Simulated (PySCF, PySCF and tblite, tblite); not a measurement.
**C4H11NOSi: a path driven as rotation about a bond, and NMR exchange**

How fast is rotation about a bond in C4H11NOSi (`CCN(C)C(=O)[SiH3]`), and when do the exchanging lines merge?

Computed with tblite 0.8.0 (tight binding) and PySCF 2.14.0 (DFT, with response routines of our own); each step states its level. Atoms count from 0 throughout.

## 1. The starting structure

18 atoms, charge 0, multiplicity 1; geometry from: force field or distance geometry start.

Bonds of the start (Å): C0–C1 1.53, C0–H7 1.09, C0–H8 1.09, C0–H9 1.09, C1–H10 1.10, C1–H11 1.10, C1–N2 1.44, C3–H12 1.08, C3–H13 1.10, C3–H14 1.10, C4–O5 1.24, C4–Si6 1.91, N2–C3 1.46, N2–C4 1.41, Si6–H15 1.49, Si6–H16 1.49, Si6–H17 1.49.

## 2. GFN2-xTB relaxation, start minimum

Job settings and geometry (Å):

```
{"job": {"xc": "GFN2-xTB", "basis": "xTB", "kind": "relax"}, "charge": 0, "multiplicity": 1}
C      1.469900    -1.309300     0.327400
C      0.782200    -0.060000     0.881200
N      0.150700     0.736400    -0.145800
C      1.004500     1.628500    -0.931600
C     -1.177200     0.555400    -0.584000
O     -1.648900     1.153600    -1.561500
Si    -2.437800    -0.626700     0.233100
H      0.754100    -1.936900    -0.201400
H      2.263100    -1.043000    -0.372100
H      1.901800    -1.896100     1.141100
H      0.047400    -0.360700     1.641200
H      1.519700     0.561000     1.406400
H      0.424500     2.303400    -1.545500
H      1.656200     1.010900    -1.563300
H      1.613900     2.225200    -0.237400
H     -1.830400    -1.974000     0.457500
H     -3.686200    -0.817600    -0.550700
H     -2.816200    -0.143800     1.593600
```

Command:

```console
$ OMP_NUM_THREADS=1 python ens_run.py task.json out
```

One launch serves the whole session.

What it wrote:

```text
step      E/eV     max force
  0    -622.83387    2.256
  1    -622.92211    0.656
  2    -622.94659    0.485
  3    -622.97421    0.334
  4    -622.98485    0.295
  5    -622.99996    0.356
  6    -623.00803    0.295
  7    -623.01472    0.175
  8    -623.01873    0.152
  9    -623.02254    0.181
 10    -623.02561    0.163
 11    -623.02811    0.106
 12    -623.02997    0.094
 13    -623.03148    0.091
 14    -623.03280    0.100
 15    -623.03392    0.094
 16    -623.03475    0.072
 17    -623.03531    0.057
 18    -623.03572    0.060
 19    -623.03605    0.060
 20    -623.03638    0.047
 21    -623.03673    0.052
 22    -623.03710    0.048
 23    -623.03745    0.049
 24    -623.03778    0.050
 25    -623.03807    0.040
 26    -623.03830    0.036
 27    -623.03849    0.033
 28    -623.03866    0.032
 29    -623.03884    0.031
 30    -623.03904    0.041
 31    -623.03925    0.043
 32    -623.03946    0.034
 33    -623.03966    0.034
 34    -623.03987    0.037
 35    -623.04009    0.041
 36    -623.04030    0.040
 37    -623.04048    0.032
 38    -623.04064    0.030
 39    -623.04081    0.030
 40    -623.04097    0.028
 41    -623.04110    0.027
 42    -623.04122    0.023
 43    -623.04136    0.032
 44    -623.04154    0.038
 45    -623.04174    0.032
 46    -623.04191    0.030
 47    -623.04207    0.033
 48    -623.04226    0.036
 49    -623.04251    0.041
 50    -623.04279    0.036
 51    -623.04306    0.034
 52    -623.04334    0.039
 53    -623.04367    0.048
 54    -623.04402    0.045
 55    -623.04426    0.031
 56    -623.04440    0.024
 57    -623.04450    0.026
 58    -623.04455    0.030
 59    -623.04461    0.017
 60    -623.04464    0.008
 61    -623.04466    0.009
 62    -623.04468    0.012
 63    -623.04469    0.009
 64    -623.04470    0.007
 65    -623.04472    0.007
 66    -623.04473    0.010
 67    -623.04474    0.009
 68    -623.04475    0.007
 69    -623.04476    0.009
 70    -623.04477    0.009
 71    -623.04478    0.008
 72    -623.04479    0.010
 73    -623.04480    0.008
 74    -623.04481    0.009
 75    -623.04482    0.012
 76    -623.04484    0.012
 77    -623.04486    0.009
 78    -623.04487    0.007
 79    -623.04488    0.006
 80    -623.04489    0.007
 81    -623.04490    0.006
 82    -623.04490    0.004
 83    -623.04490    0.004
 84    -623.04491    0.005
 85    -623.04491    0.007
 86    -623.04492    0.008
 87    -623.04492    0.005
 88    -623.04493    0.006
 89    -623.04494    0.006
 90    -623.04494    0.005
 91    -623.04495    0.005
 92    -623.04495    0.005
 93    -623.04495    0.005
 94    -623.04496    0.006
 95    -623.04496    0.007
 96    -623.04497    0.005
 97    -623.04498    0.006
 98    -623.04498    0.006
 99    -623.04499    0.005
100    -623.04499    0.005
101    -623.04499    0.005
102    -623.04500    0.005
103    -623.04500    0.003
104    -623.04500    0.002
```

Gain 0.211 eV; displacement 0.14 Å root mean square.

## 3. Relaxed scan, rotation

Job settings and geometry (Å):

```
{"job": {"xc": "GFN2-xTB", "basis": "xTB", "coordinate": [["t", [5, 4, 2, 1], 0.25], ["t", [5, 4, 2, 3], 0.25], ["t", [6, 4, 2, 1], 0.25], ["t", [6, 4, 2, 3], 0.25]], "kind": "drive"}, "charge": 0, "multiplicity": 1}
C      1.470056    -1.312723     0.327933
C      0.716702    -0.088750     0.848540
N      0.116718     0.685071    -0.209899
C      0.989641     1.592800    -0.922496
C     -1.169892     0.547271    -0.602067
O     -1.619118     1.190971    -1.543332
Si    -2.382435    -0.634936     0.302749
H      0.798304    -1.953525    -0.237426
H      2.291584    -1.015946    -0.319108
H      1.876264    -1.879343     1.161373
H     -0.066034    -0.411661     1.538940
H      1.407548     0.560962     1.397025
H      0.390143     2.105708    -1.672740
H      1.798087     1.052355    -1.418690
H      1.417201     2.324619    -0.233408
H     -1.833563    -1.994765     0.347976
H     -3.625828    -0.603696    -0.452673
H     -2.584137    -0.158095     1.675648
```

What it wrote:

```text
point  coordinate     E/eV
  0    -74.100     -623.00645
  1    -59.900     -622.88790
  2    -45.400     -622.69803
  3    -30.400     -622.46339
  4    -14.600     -622.28149
  5      1.500     -622.20198
  6     17.900     -622.28442
  7     33.700     -622.49737
  8     48.400     -622.72585
  9     62.800     -622.89964
 10     77.100     -622.99791
 11     91.500     -623.02325
```

The highest point is number 5, 18.6 kcal/mol above the first.

## 4. Nudged elastic band, leg 1

The job, as its differences from that of step 3:

```diff
@@ -1,2 +1,2 @@
-{"job": {"xc": "GFN2-xTB", "basis": "xTB", "coordinate": [["t", [5, 4, 2, 1], 0.25], ["t", [5, 4, 2, 3], 0.25], ["t", [6, 4, 2, 1], 0.25], ["t", [6, 4, 2, 3], 0.25]], "kind": "drive"}, "charge": 0, "multiplicity": 1}
+{"job": {"xc": "GFN2-xTB", "basis": "xTB", "kind": "neb"}, "charge": 0, "multiplicity": 1}
 C      1.470056    -1.312723     0.327933
```

What it wrote:

```text
image   E - E0 / eV
  0       0.0000
  1       0.1574
  2       0.5256
  3       0.8415
  4       0.4756
  5       0.1019
  6       0.0169
```

The highest point is number 3, 19.4 kcal/mol above the first.

## 5. Saddle search, leg 1

Job settings and geometry (Å):

```
{"job": {"xc": "GFN2-xTB", "basis": "xTB", "kind": "saddle"}, "charge": 0, "multiplicity": 1}
C      1.973956    -1.078965     0.061501
C      0.968747    -0.318339     0.927203
N     -0.022333     0.490664     0.226224
C      0.530440     1.526711    -0.628071
C     -0.982786    -0.313384    -0.485487
O     -0.689999    -1.039808    -1.400151
Si    -2.769066    -0.089918     0.174369
H      1.455062    -1.705423    -0.660180
H      2.623297    -0.391765    -0.475629
H      2.590052    -1.712791     0.694619
H      0.403363    -1.028352     1.539870
H      1.500098     0.360477     1.602571
H     -0.289642     2.166699    -0.956215
H      1.044595     1.135517    -1.514515
H      1.227994     2.122777    -0.040667
H     -3.335063    -1.418246     0.401547
H     -3.537146     0.594990    -0.865286
H     -2.691571     0.699153     1.398295
```

What it wrote:

```text
step      E/eV     max force
  0    -622.20351   0.0580
  1    -622.20517   0.0573
  2    -622.20625   0.1365
  3    -622.20613   0.0190
  4    -622.20731   0.0371
  5    -622.20868   0.0445
  6    -622.21034   0.0281
  7    -622.21251   0.0691
  8    -622.21131   0.0145
  9    -622.21267   0.0254
 10    -622.21411   0.0297
 11    -622.21565   0.0196
 12    -622.21774   0.0439
 13    -622.21652   0.0142
 14    -622.21775   0.0181
 15    -622.21899   0.0212
 16    -622.22026   0.0166
 17    -622.22200   0.0287
 18    -622.22374   0.0340
 19    -622.22546   0.0351
 20    -622.22714   0.0350
 21    -622.22937   0.0341
 22    -622.23164   0.0942
 23    -622.23058   0.0181
 24    -622.23203   0.0316
 25    -622.23332   0.0386
 26    -622.23448   0.0231
 27    -622.23546   0.0587
 28    -622.23503   0.0100
 29    -622.23561   0.0193
 30    -622.23604   0.0233
 31    -622.23632   0.0139
 32    -622.23640   0.0106
 33    -622.23641   0.0014
lowest wavenumbers (cm-1): -119.0 95.8 103.6 131.3 172.2 198.9
```

Point group C1; 1 imaginary mode, 119i cm⁻¹, carried by O5, Si6, C3, C0. Steps downhill from it reached both ends.

## 6. Saddle search, other pyramid

Job settings and geometry (Å):

```
{"job": {"xc": "GFN2-xTB", "basis": "xTB", "kind": "saddle"}, "charge": 0, "multiplicity": 1}
C     -1.612351     2.466280     0.457685
C     -0.358495     1.868291    -0.181343
N     -0.065700     0.475190     0.136167
C      0.079239     0.192883     1.553023
C     -0.990376    -0.440033    -0.487442
O     -0.670018    -1.260137    -1.305412
Si    -2.729255    -0.108400     0.227630
H     -2.481305     1.852830     0.231633
H     -1.503629     2.535484     1.537422
H     -1.778178     3.465673     0.063016
H     -0.443836     1.921682    -1.271461
H      0.522347     2.447263     0.116269
H      0.464385    -0.821833     1.659675
H     -0.862851     0.267949     2.109602
H      0.803201     0.889865     1.973779
H     -3.710713    -0.992794    -0.395903
H     -3.019579     1.298109    -0.040889
H     -2.626329    -0.343006     1.666258
```

What it wrote:

```text
step      E/eV     max force
  0    -618.57854   7.3821
  1    -619.58415   5.4865
  2    -620.33999   3.9872
  3    -620.75416   3.1069
  4    -621.07641   2.4080
  5    -621.37383   1.7857
  6    -621.55516   1.4293
  7    -621.68895   1.1709
  8    -621.81207   0.8877
  9    -621.93129   0.6100
 10    -622.00590   0.6654
 11    -622.04421   0.4231
 12    -622.06282   0.2510
 13    -622.07188   0.1971
 14    -622.07707   0.1951
 15    -622.08430   0.0714
 16    -622.09177   0.0718
 17    -622.09679   0.1133
 18    -622.10186   0.1046
 19    -622.10281   0.1708
 20    -622.10243   0.3540
 21    -622.10659   0.0403
 22    -622.10794   0.0475
 23    -622.10876   0.0380
 24    -622.10789   0.1895
 25    -622.10908   0.0241
 26    -622.10937   0.0234
 27    -622.10942   0.0067
 28    -622.10942   0.0046
 29    -622.10942   0.0000
lowest wavenumbers (cm-1): -120.7 76.8 156.5 167.4 185.2 204.2
```

Point group C1; 1 imaginary mode, 121i cm⁻¹, carried by O5, C3, Si6. Steps downhill from it reached both ends.

## 7. Shieldings, start: B3LYP/pcSseg-1

Job settings and geometry (Å):

```
{"job": {"kind": "nmr", "xc": "B3LYP", "basis": "pcSseg-1", "pop": false}, "charge": 0, "multiplicity": 1}
C      1.470056    -1.312723     0.327933
C      0.716702    -0.088750     0.848540
N      0.116718     0.685071    -0.209899
C      0.989641     1.592800    -0.922496
C     -1.169892     0.547271    -0.602067
O     -1.619118     1.190971    -1.543332
Si    -2.382435    -0.634936     0.302749
H      0.798304    -1.953525    -0.237426
H      2.291584    -1.015946    -0.319108
H      1.876264    -1.879343     1.161373
H     -0.066034    -0.411661     1.538940
H      1.407548     0.560962     1.397025
H      0.390143     2.105708    -1.672740
H      1.798087     1.052355    -1.418690
H      1.417201     2.324619    -0.233408
H     -1.833563    -1.994765     0.347976
H     -3.625828    -0.603696    -0.452673
H     -2.584137    -0.158095     1.675648
```

What it wrote:

```text
coarse grid: 14936 points
cycle   1  E = -578.2708626627  dE =  7.588e-01  |g| = 9.123e-01  |ddm| = 3.648e+00
cycle   2  E = -577.2991427039  dE =  9.717e-01  |g| = 2.288e+00  |ddm| = 3.447e+00
cycle   3  E = -578.4253181572  dE = -1.126e+00  |g| = 2.365e-01  |ddm| = 3.002e+00
cycle   4  E = -578.4346437719  dE = -9.326e-03  |g| = 1.435e-01  |ddm| = 3.171e-01
cycle   5  E = -578.4392136986  dE = -4.570e-03  |g| = 3.481e-02  |ddm| = 1.247e-01
cycle   6  E = -578.4394444023  dE = -2.307e-04  |g| = 1.191e-02  |ddm| = 3.025e-02
cycle   7  E = -578.4394734512  dE = -2.905e-05  |g| = 2.245e-03  |ddm| = 8.943e-03
cycle   8  E = -578.4394744563  dE = -1.005e-06  |g| = 6.660e-04  |ddm| = 2.584e-03
final grid: 138056 points
cycle   9  E = -578.5002182900  dE = -3.117e-05  |g| = 7.200e-03  |ddm| = 2.155e-02
cycle  10  E = -578.5001935192  dE =  2.477e-05  |g| = 1.299e-02  |ddm| = 1.528e-02
cycle  11  E = -578.5002286473  dE = -3.513e-05  |g| = 3.072e-03  |ddm| = 1.170e-02
cycle  12  E = -578.5002304760  dE = -1.829e-06  |g| = 2.321e-04  |ddm| = 2.320e-03
cycle  13  E = -578.5002304872  dE = -1.116e-08  |g| = 1.063e-04  |ddm| = 3.140e-04
cycle  14  E = -578.5002304894  dE = -2.184e-09  |g| = 3.735e-05  |ddm| = 9.629e-05
cycle  15  E = -578.5002304896  dE = -2.658e-10  |g| = 8.275e-06  |ddm| = 2.844e-05
converged SCF energy = -578.5002304896

GIAO shielding tensors (ppm)
atom      isotropic    diamagn.    paramagn.     s11        s22        s33       span
  0 C      165.412     248.088     -82.675    144.198    170.423    181.617     37.419
  1 C      132.845     247.275    -114.430    112.821    123.500    162.214     49.393
  2 N      107.024     333.551    -226.527    -28.293    154.140    195.225    223.518
  3 C      152.838     245.662     -92.824    123.841    153.745    180.928     57.087
  4 C        0.398     248.640    -248.242    -78.906     -1.219     81.317    160.223
  5 O     -187.847     401.489    -589.337   -609.085   -235.052    280.594    889.679
  6 Si     424.548     880.257    -455.709    367.109    441.504    465.032     97.923
  7 H       30.803      32.064      -1.262     26.736     29.986     35.685      8.950
  8 H       30.180      31.111      -0.931     25.578     29.759     35.202      9.624
  9 H       30.902      29.575       1.327     27.170     27.702     37.834     10.665
 10 H       28.388      33.580      -5.192     24.607     28.304     32.252      7.646
 11 H       28.709      31.889      -3.181     24.586     28.263     33.278      8.692
 12 H       26.787      30.775      -3.988     21.573     27.357     31.430      9.857
 13 H       29.456      30.989      -1.533     24.019     28.790     35.559     11.540
 14 H       29.895      29.986      -0.091     25.032     27.884     36.769     11.737
 15 H       27.522      30.532      -3.011     23.533     28.166     30.866      7.333
 16 H       27.937      29.154      -1.217     24.381     26.419     33.011      8.630
 17 H       27.453      29.884      -2.431     24.011     26.873     31.474      7.463
```

Run time: 12 s. Hardware: 1 thread of AMD EPYC 9R45, shared host; peak memory 0.84 GiB.

This run: HOMO -6.56 eV, LUMO -0.22 eV; dipole 3.77 D.

## 8. Shieldings, saddle of leg 1: B3LYP/pcSseg-1

Job settings and geometry (Å):

```
{"job": {"kind": "nmr", "xc": "B3LYP", "basis": "pcSseg-1", "pop": false}, "charge": 0, "multiplicity": 1}
C      2.007484    -0.994748     0.169749
C      0.943412    -0.208915     0.936769
N     -0.065700     0.475190     0.136167
C      0.463883     1.425125    -0.825784
C     -0.990376    -0.440033    -0.487442
O     -0.670018    -1.260137    -1.305412
Si    -2.729255    -0.108400     0.227630
H      1.538509    -1.705550    -0.506510
H      2.642576    -0.327742    -0.408354
H      2.631051    -1.541080     0.873122
H      0.398081    -0.886531     1.601556
H      1.421877     0.557525     1.555886
H     -0.370861     1.994840    -1.235649
H      1.001428     0.949650    -1.655192
H      1.134532     2.108497    -0.306003
H     -3.710713    -0.992794    -0.395903
H     -3.019579     1.298109    -0.040889
H     -2.626329    -0.343006     1.666258
```

What it wrote:

```text
coarse grid: 14936 points
cycle   1  E = -578.2635717613  dE =  6.722e-01  |g| = 8.455e-01  |ddm| = 3.678e+00
cycle   2  E = -577.7358413143  dE =  5.277e-01  |g| = 1.833e+00  |ddm| = 1.946e+00
cycle   3  E = -578.3964156476  dE = -6.606e-01  |g| = 2.160e-01  |ddm| = 1.542e+00
cycle   4  E = -578.4055758558  dE = -9.160e-03  |g| = 9.601e-02  |ddm| = 2.866e-01
cycle   5  E = -578.4074879226  dE = -1.912e-03  |g| = 2.448e-02  |ddm| = 9.909e-02
cycle   6  E = -578.4075992254  dE = -1.113e-04  |g| = 7.708e-03  |ddm| = 2.236e-02
cycle   7  E = -578.4076114203  dE = -1.219e-05  |g| = 1.632e-03  |ddm| = 6.732e-03
cycle   8  E = -578.4076119179  dE = -4.976e-07  |g| = 4.085e-04  |ddm| = 1.597e-03
final grid: 138056 points
cycle   9  E = -578.4683145780  dE = -2.873e-05  |g| = 7.160e-03  |ddm| = 2.102e-02
cycle  10  E = -578.4682933198  dE =  2.126e-05  |g| = 1.249e-02  |ddm| = 1.422e-02
cycle  11  E = -578.4683250219  dE = -3.170e-05  |g| = 2.682e-03  |ddm| = 9.863e-03
cycle  12  E = -578.4683263842  dE = -1.362e-06  |g| = 2.000e-04  |ddm| = 1.738e-03
cycle  13  E = -578.4683263926  dE = -8.471e-09  |g| = 6.803e-05  |ddm| = 2.724e-04
cycle  14  E = -578.4683263936  dE = -9.506e-10  |g| = 2.384e-05  |ddm| = 7.689e-05
converged SCF energy = -578.4683263936

GIAO shielding tensors (ppm)
atom      isotropic    diamagn.    paramagn.     s11        s22        s33       span
  0 C      168.459     248.816     -80.357    150.507    172.306    182.563     32.056
  1 C      132.998     245.523    -112.525    101.667    137.674    159.654     57.987
  2 N      161.110     330.576    -169.466    114.045    140.385    228.899    114.854
  3 C      146.366     246.885    -100.519    119.070    143.732    176.297     57.226
  4 C      -48.632     251.222    -299.854   -152.238    -62.801     69.143    221.381
  5 O     -430.246     403.788    -834.034  -1076.845   -516.260    302.367   1379.212
  6 Si     435.811     879.970    -444.159    404.202    434.684    468.546     64.344
  7 H       30.087      31.865      -1.778     24.908     29.710     35.643     10.735
  8 H       30.268      31.179      -0.911     26.183     29.813     34.807      8.624
  9 H       31.167      29.185       1.982     27.155     28.382     37.964     10.809
 10 H       28.831      32.706      -3.875     23.187     30.178     33.129      9.942
 11 H       29.050      31.817      -2.767     23.625     29.059     34.465     10.840
 12 H       29.195      31.236      -2.041     24.663     28.299     34.622      9.958
 13 H       28.971      31.874      -2.903     24.448     27.952     34.512     10.065
 14 H       29.767      31.341      -1.574     26.596     27.181     35.524      8.928
 15 H       28.047      28.629      -0.583     24.393     26.100     33.646      9.253
 16 H       27.752      29.741      -1.989     24.468     27.514     31.275      6.807
 17 H       27.757      29.870      -2.113     24.523     27.504     31.243      6.720
```

Run time: 11 s. Hardware: 1 thread of AMD EPYC 9R45, shared host; peak memory 0.86 GiB.

In short: HOMO -6.44 eV, LUMO -1.49 eV; dipole 1.78 D.

(Continued in part 2 of 2.)
